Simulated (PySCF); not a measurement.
# C2H6O2Tm (Tm(OCH3)2): the cost of one run

Computed with PySCF 2.14.0. Level: PBE0, Tm lcecp-0-SVP with ECP59, O def2-SVP, C def2-SVP, H def2-SVP; scalar-relativistic core potentials, no spin–orbit coupling.

1 further run of the same task is left out (for a known fault of the program).

## Step 1: The system as given

11 atoms, charge 0, spin multiplicity 1.

Bond lengths: Tm1–O2 2.159 Å, Tm1–O7 2.159 Å, O2–C3 1.410 Å, C3–H4 1.090 Å, C3–H5 1.090 Å, C3–H6 1.090 Å, O7–C8 1.410 Å, C8–H9 1.090 Å, C8–H10 1.090 Å, C8–H11 1.090 Å. Angles: O2–Tm1–O7 131.8°, Tm1–O2–C3 180.0°, O2–C3–H4 109.5°, O2–C3–H5 109.5°, O2–C3–H6 109.5°, H4–C3–H5 109.5°, H4–C3–H6 109.5°, H5–C3–H6 109.5°, Tm1–O7–C8 180.0°, O7–C8–H9 109.5°, O7–C8–H10 109.5°, O7–C8–H11 109.5°, H9–C8–H10 109.5°, H9–C8–H11 109.5°, H10–C8–H11 109.5°.

As a file:

```xyz
11

Tm    0.0000    0.0000    0.0000
O     1.9705    0.0000    0.8818
C     3.2575    0.0000    1.4578
H     4.0089    0.0000    0.6682
H     3.3792    0.8900    2.0752
H     3.3792   -0.8900    2.0752
O    -1.9705    0.0000    0.8818
C    -3.2575    0.0000    1.4578
H    -4.0089    0.0000    0.6682
H    -3.3792   -0.8900    2.0752
H    -3.3792    0.8900    2.0752
```

Formal oxidation states: Tm +2. Each metal's 13 4f electrons lie in its core potential, so multiplicities, spins and levels count the valence alone.

## Step 2: SCF at the start, singlet

Input file run.py (the lines that set the calculation):

```python
mol = gto.M(atom='''
Tm     0.00000     0.00000     0.00000
O      1.97050     0.00000     0.88180
C      3.25750     0.00000     1.45780
H      4.00890     0.00000     0.66820
H      3.37920     0.89000     2.07520
H      3.37920    -0.89000     2.07520
O     -1.97050     0.00000     0.88180
C     -3.25750     0.00000     1.45780
H     -4.00890     0.00000     0.66820
H     -3.37920    -0.89000     2.07520
H     -3.37920     0.89000     2.07520''',
    basis={'Tm': 'lcecp-0-SVP', 'O': 'def2-SVP', 'C': 'def2-SVP', 'H': 'def2-SVP'},
    ecp={'Tm': 'lcecp-0-SVP'},
    charge=0, spin=0)
mf = dft.RKS(mol, xc='PBE0')
mf.grids.atom_grid = (50, 194)  # f atoms: unpruned, at least (60, 302)
mf = mf.density_fit()  # fitting sets: Tm AutoAux, O def2-universal-JKFIT, C def2-universal-JKFIT, H def2-universal-JKFIT
mf.conv_tol = 1e-08; mf.max_cycle = 55
mf.kernel(dm0)  # dm0: free metal ions and neutral atoms
```

Started as:

```bash
$ OMP_NUM_THREADS=2 python run.py
```

What time and memory should one allow on 2 threads of Arm Neoverse V1, shared host?

About 4.5 s, with a peak of 0.73 GiB.
